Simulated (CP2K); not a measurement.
# C4H8Br2 (2-Bromoisobutyl bromide) at AM1

Aim: the energy difference between two shapes of C4H8Br2 (2-Bromoisobutyl bromide) at AM1, from 2 runs. 

The results are computed with CP2K 2026.2.

2 further runs of the same task are left out: 1 that didn't finish, 1 set aside as unsound or not needed.

## (1) Starting point

The species is C4H8Br2 (14 atoms), meant as a singlet with charge 0. As SMILES, `CC(C)(Br)CBr`. The shape is that of a GFN2-xTB optimisation. This is one conformer, not always the lowest.

Bond lengths: C1–C2 1.517 Å, C2–C3 1.517 Å, C2–Br4 2.014 Å, C2–C5 1.517 Å, C5–Br6 1.956 Å, C1–H7 1.090 Å, C1–H8 1.088 Å, C1–H9 1.089 Å, C3–H10 1.089 Å, C3–H11 1.088 Å, C3–H12 1.089 Å, C5–H13 1.090 Å, C5–H14 1.090 Å. Some angles: C1–C2–C3 112.3°, C1–C2–Br4 107.5°, C1–C2–C5 112.6°, C3–C2–Br4 107.5°, C3–C2–C5 112.6°, Br4–C2–C5 103.6°, C2–C5–Br6 111.9°, C2–C1–H7 109.7°, C2–C1–H8 110.5°, C2–C1–H9 111.1°.

## (2) Energy and forces at AM1

Input file calc.inp:

```
&GLOBAL
 PROJECT_NAME calc
 RUN_TYPE ENERGY_FORCE
 PRINT_LEVEL MEDIUM
&END GLOBAL

&FORCE_EVAL
 METHOD QS
 &DFT
  CHARGE 0
  MULTIPLICITY 1
  &QS
   METHOD AM1
   EPS_DEFAULT 1.0E-10
   &SE
    &COULOMB
     CUTOFF [angstrom] 50
     RC_RANGE [angstrom] 0
    &END COULOMB
    &EXCHANGE
     CUTOFF [angstrom] 50
     RC_RANGE [angstrom] 0
    &END EXCHANGE
   &END SE
  &END QS
  # isolated system
  &POISSON
   PERIODIC NONE
   POISSON_SOLVER ANALYTIC
  &END POISSON
  # self-consistent field
  &SCF
   SCF_GUESS ATOMIC
   EPS_SCF 1.0E-06
   MAX_SCF 150
   ADDED_MOS 8
   &DIAGONALIZATION
    ALGORITHM STANDARD
   &END DIAGONALIZATION
   &MIXING
    METHOD DIRECT_P_MIXING
    ALPHA 0.4
   &END MIXING
  &END SCF
  # extra output
  &PRINT
   &MOMENTS
    PERIODIC F
    REFERENCE COM
    MAX_MOMENT 1
   &END MOMENTS
   &MO ON
    ENERGIES T
    OCCUPATION_NUMBERS T
    NDIGITS 6
    &EACH
     QS_SCF 0
    &END EACH
    ADD_LAST NUMERIC
   &END MO
   &HIRSHFELD OFF
   &END HIRSHFELD
  &END PRINT
 &END DFT
 # structure
 &SUBSYS
  &CELL
   ABC [angstrom] 14.3 14.1 13.7
   PERIODIC NONE
  &END CELL
  &COORD
   UNIT bohr
   C     -0.4098249    -1.1216658     2.4971597
   C     -0.0463172    -0.6009707    -0.2979153
   C     -2.1897012     0.9485858    -1.4026114
   Br    -0.0142296    -3.9558960    -2.0954228
   C      2.5317606     0.5058986    -0.8874532
   Br     2.9953671     3.8260340     0.6713252
   H     -0.4452195     0.6556405     3.5363201
   H     -2.1894556    -2.0984086     2.8224194
   H      1.1168848    -2.2859639     3.2371197
   H     -1.9302796     1.2345014    -3.4237302
   H     -3.9900244     0.0022299    -1.1043937
   H     -2.2618699     2.7887633    -0.4821825
   H      2.7862500     0.7854836    -2.9122758
   H      4.0466406    -0.6842320    -0.1583968
  &END COORD
  &TOPOLOGY
   &CENTER_COORDINATES
   &END CENTER_COORDINATES
  &END TOPOLOGY
 &END SUBSYS
 # extra output
 &PRINT
  &FORCES ON
  &END FORCES
 &END PRINT
&END FORCE_EVAL
```

The run is started by

```console
OMP_NUM_THREADS=1 cp2k.psmp -i calc.inp > calc.out 2>&1
```

Log:

```text
CP2K| version string:                                       CP2K version 2026.2
[...]
 GLOBAL| Method name                                                        CP2K
[...]
 GLOBAL| Run type                                                   ENERGY_FORCE
[...]
                             - Atoms:                                         14
[...]
                             - Spherical basis functions:                     32
[...]
 Number of electrons:                                                         38
[...]
     1 P_Mix/Diag. 0.40E+00    0.0     0.82904540       -40.3805399710 -4.04E+01
[...]
    19 DIIS/Diag.  0.58E-07    0.0     0.00000018       -48.8607510007 -2.66E-12
  *** SCF run converged in    19 steps ***
  Core-core repulsion energy [eV]:                           3311.26128807372061
  Core Hamiltonian energy [eV]:                             -2122.09716001979905
  Two-electron integral energy [eV]:                        -5037.46555810644259
  Electronic energy [eV]:                                   -4640.82993907302080
  Total energy [eV]:                                        -1329.56865099929951
  Atomic reference energy [eV]:                              1329.09893789691250
  Heat of formation [kcal/mol]:                               -10.83184232306937
[...]
 SE_DIPOLE| Moment [Debye]          0.43703483      -0.23347563      -0.32100588
 SE_DIPOLE| Derivative [a.u.]       0.00000000       0.00000000       0.00000000
 ENERGY| Total FORCE_EVAL ( QS ) energy [hartree]            -48.860751000686633
 FORCES| Atomic forces [hartree/bohr]
 FORCES|   Atom     x               y               z               |f|
 FORCES|      1  2.28523545E-03  5.12584251E-03 -2.15686880E-02   2.22868765E-02
 FORCES|      2  3.24682947E-03 -1.30515534E-02 -8.43197927E-03   1.58739794E-02
 FORCES|      3  1.66348475E-02 -1.14295266E-02  9.60610195E-03   2.23523920E-02
 FORCES|      4 -1.66061171E-03  5.18981267E-03  3.56691247E-03   6.51265317E-03
 FORCES|      5 -1.74247288E-02  1.63205769E-02  1.66807970E-02   2.91244124E-02
 FORCES|      6  2.60737786E-03 -5.19615232E-03 -3.95352550E-03   7.03056058E-03
 FORCES|      7 -5.42976895E-04  1.85380331E-02  1.04050876E-02   2.12654495E-02
 FORCES|      8 -1.92960723E-02 -9.96146468E-03  2.61393688E-03   2.18723993E-02
 FORCES|      9  1.62753615E-02 -1.13902593E-02  6.73348960E-03   2.09753493E-02
 FORCES|     10  3.78946205E-03  2.86450366E-03 -2.04410888E-02   2.09857931E-02
 FORCES|     11 -1.88547104E-02 -1.05487731E-02  3.98169891E-03   2.19688562E-02
 FORCES|     12 -6.92559928E-04  1.89460502E-02  9.92263120E-03   2.13983893E-02
 FORCES|     13  1.20897161E-03  3.80463956E-03 -1.67883036E-02   1.72564200E-02
[...]
```

Wall time 0.95 s (1 thread of Intel Xeon 6975P-C (Granite Rapids), shared host); peak memory 0.19 GiB.

## (3) The distorted shape

Input file qs.inp:

```
&GLOBAL
  PROJECT qs
  RUN_TYPE ENERGY_FORCE
  PRINT_LEVEL MEDIUM
&END GLOBAL
&FORCE_EVAL
  METHOD Quickstep
  &DFT
    &QS
      METHOD AM1
      EPS_DEFAULT 1.0E-10
      &SE
        &COULOMB
          CUTOFF [angstrom] 50
          RC_RANGE [angstrom] 0
        &END COULOMB
        &EXCHANGE
          CUTOFF [angstrom] 50
          RC_RANGE [angstrom] 0
        &END EXCHANGE
      &END SE
    &END QS
    &POISSON
      PERIODIC NONE
      POISSON_SOLVER ANALYTIC
    &END POISSON
    &SCF
      SCF_GUESS ATOMIC
      EPS_SCF 1.0E-06
      MAX_SCF 150
      ADDED_MOS 8
      &DIAGONALIZATION
        ALGORITHM STANDARD
      &END DIAGONALIZATION
      &MIXING
        METHOD DIRECT_P_MIXING
        ALPHA 0.4
      &END MIXING
    &END SCF
    &PRINT
      &MOMENTS
        PERIODIC F
        REFERENCE COM
        MAX_MOMENT 1
      &END MOMENTS
      &MO ON
        ENERGIES T
        OCCUPATION_NUMBERS T
        NDIGITS 6
        &EACH
          QS_SCF 0
        &END EACH
        ADD_LAST NUMERIC
      &END MO
      &HIRSHFELD OFF
      &END HIRSHFELD
    &END PRINT
  &END DFT
  &SUBSYS
    &CELL
      ABC 14.3 14.2 13.7
      PERIODIC NONE
    &END CELL
    &COORD
      UNIT bohr
      C     -0.3862430    -1.0911165     2.5538307
      C     -0.1145835    -0.5971629    -0.3051284
      C     -2.1581731     0.8999934    -1.4076475
      Br     0.0090782    -4.0040481    -2.0678234
      C      2.5481521     0.4967107    -0.9112089
      Br     3.0208293     3.8682373     0.7689636
      H     -0.4555053     0.7260195     3.5446765
      H     -2.1837165    -2.0959349     2.8347536
      H      1.1687748    -2.2231929     3.1998279
      H     -1.9842729     1.1934717    -3.4518134
      H     -4.0612236    -0.0308252    -1.1369462
      H     -2.2367365     2.7894210    -0.5027295
      H      2.7621220     0.7219812    -2.9657626
      H      4.0311487    -0.6757491    -0.1388665
    &END COORD
    &TOPOLOGY
      &CENTER_COORDINATES
      &END CENTER_COORDINATES
    &END TOPOLOGY
  &END SUBSYS
  &PRINT
    &FORCES ON
    &END FORCES
  &END PRINT
&END FORCE_EVAL
```

The run is started by

```console
OMP_NUM_THREADS=1 cp2k.psmp -i qs.inp > qs.out 2>&1
```

Log:

```text
CP2K| version string:                                       CP2K version 2026.2
[...]
 GLOBAL| Method name                                                        CP2K
[...]
 GLOBAL| Run type                                                   ENERGY_FORCE
[...]
                             - Atoms:                                         14
[...]
                             - Spherical basis functions:                     32
[...]
 Number of electrons:                                                         38
[...]
     1 P_Mix/Diag. 0.40E+00    0.0     0.82908623       -40.4339724187 -4.04E+01
[...]
    19 DIIS/Diag.  0.48E-07    0.0     0.00000018       -48.8555959626 -3.21E-12
  *** SCF run converged in    19 steps ***
  Core-core repulsion energy [eV]:                           3292.25555655265862
  Core Hamiltonian energy [eV]:                             -2122.38025274621123
  Two-electron integral energy [eV]:                        -4998.60735816977558
  Electronic energy [eV]:                                   -4621.68393183109947
  Total energy [eV]:                                        -1329.42837527844040
  Atomic reference energy [eV]:                              1329.09893789691250
  Heat of formation [kcal/mol]:                                -7.59700709624873
[...]
 SE_DIPOLE| Moment [Debye]          0.54915999      -0.18831408      -0.24091932
 SE_DIPOLE| Derivative [a.u.]       0.00000000       0.00000000       0.00000000
 ENERGY| Total FORCE_EVAL ( QS ) energy [hartree]            -48.855595962574640
 FORCES| Atomic forces [hartree/bohr]
 FORCES|   Atom     x               y               z               |f|
 FORCES|      1 -1.54710664E-02  1.17563420E-02 -4.26342200E-02   4.68534117E-02
 FORCES|      2  5.36271048E-02 -2.70869039E-02  1.02304285E-02   6.09444698E-02
 FORCES|      3 -3.41309093E-02  7.67245186E-03  5.41627087E-04   3.49868382E-02
 FORCES|      4 -3.07262206E-03  9.87962978E-03  6.66023448E-03   1.23047476E-02
 FORCES|      5 -3.83203521E-02  2.36234185E-02  1.97974394E-02   4.91777785E-02
 FORCES|      6 -4.28747376E-04 -2.13204188E-02 -1.47938114E-02   2.59538232E-02
 FORCES|      7  1.56310469E-04  1.19538616E-02  8.59651565E-03   1.47247860E-02
 FORCES|      8 -1.07250479E-02 -6.43791404E-03  6.08497989E-03   1.39104410E-02
 FORCES|      9  2.20275936E-02 -1.52719100E-02  1.20558108E-02   2.93902822E-02
 FORCES|     10  6.07307339E-03  1.54989865E-03 -1.53716250E-02   1.66003392E-02
 FORCES|     11  4.40782640E-03  1.26113854E-03  3.00488941E-03   5.48167532E-03
 FORCES|     12 -1.29915922E-03  7.63992090E-03  4.40180093E-03   8.91246641E-03
 FORCES|     13  2.11336346E-03  6.38550026E-03 -7.12273604E-03   9.79664675E-03
[...]
```

Run time: 0.97 s. Hardware: 1 thread of Intel Xeon 6975P-C (Granite Rapids), shared host; peak memory 0.18 GiB.

## (4) Summary of results

Level: AM1.

```
                                                  quantity           value
                                 first shape: total energy    -48.86075 Eh
                                first shape: dipole moment          0.59 D
                                  first shape: HOMO energy       -10.87 eV
                                  first shape: LUMO energy        -0.13 eV
                                first shape: HOMO–LUMO gap        10.74 eV
    first shape: heat of formation at this unrelaxed shape  -10.8 kcal/mol
                     first shape: largest force on an atom      1.498 eV/Å
                             distorted shape: total energy    -48.85560 Eh
                            distorted shape: dipole moment          0.63 D
                              distorted shape: HOMO energy       -10.84 eV
                              distorted shape: LUMO energy        -0.20 eV
                            distorted shape: HOMO–LUMO gap        10.63 eV
distorted shape: heat of formation at this unrelaxed shape   -7.6 kcal/mol
                 distorted shape: largest force on an atom      3.134 eV/Å
                    energy change with the atoms displaced        0.140 eV
```

With the atoms displaced the energy rises by 0.14 eV (3.2 kcal/mol). The first shape isn't relaxed at this level, so the change isn't measured from a minimum. The largest force (first shape) is 1.50 eV/Å: the shape isn't a stationary point for this species at this level.
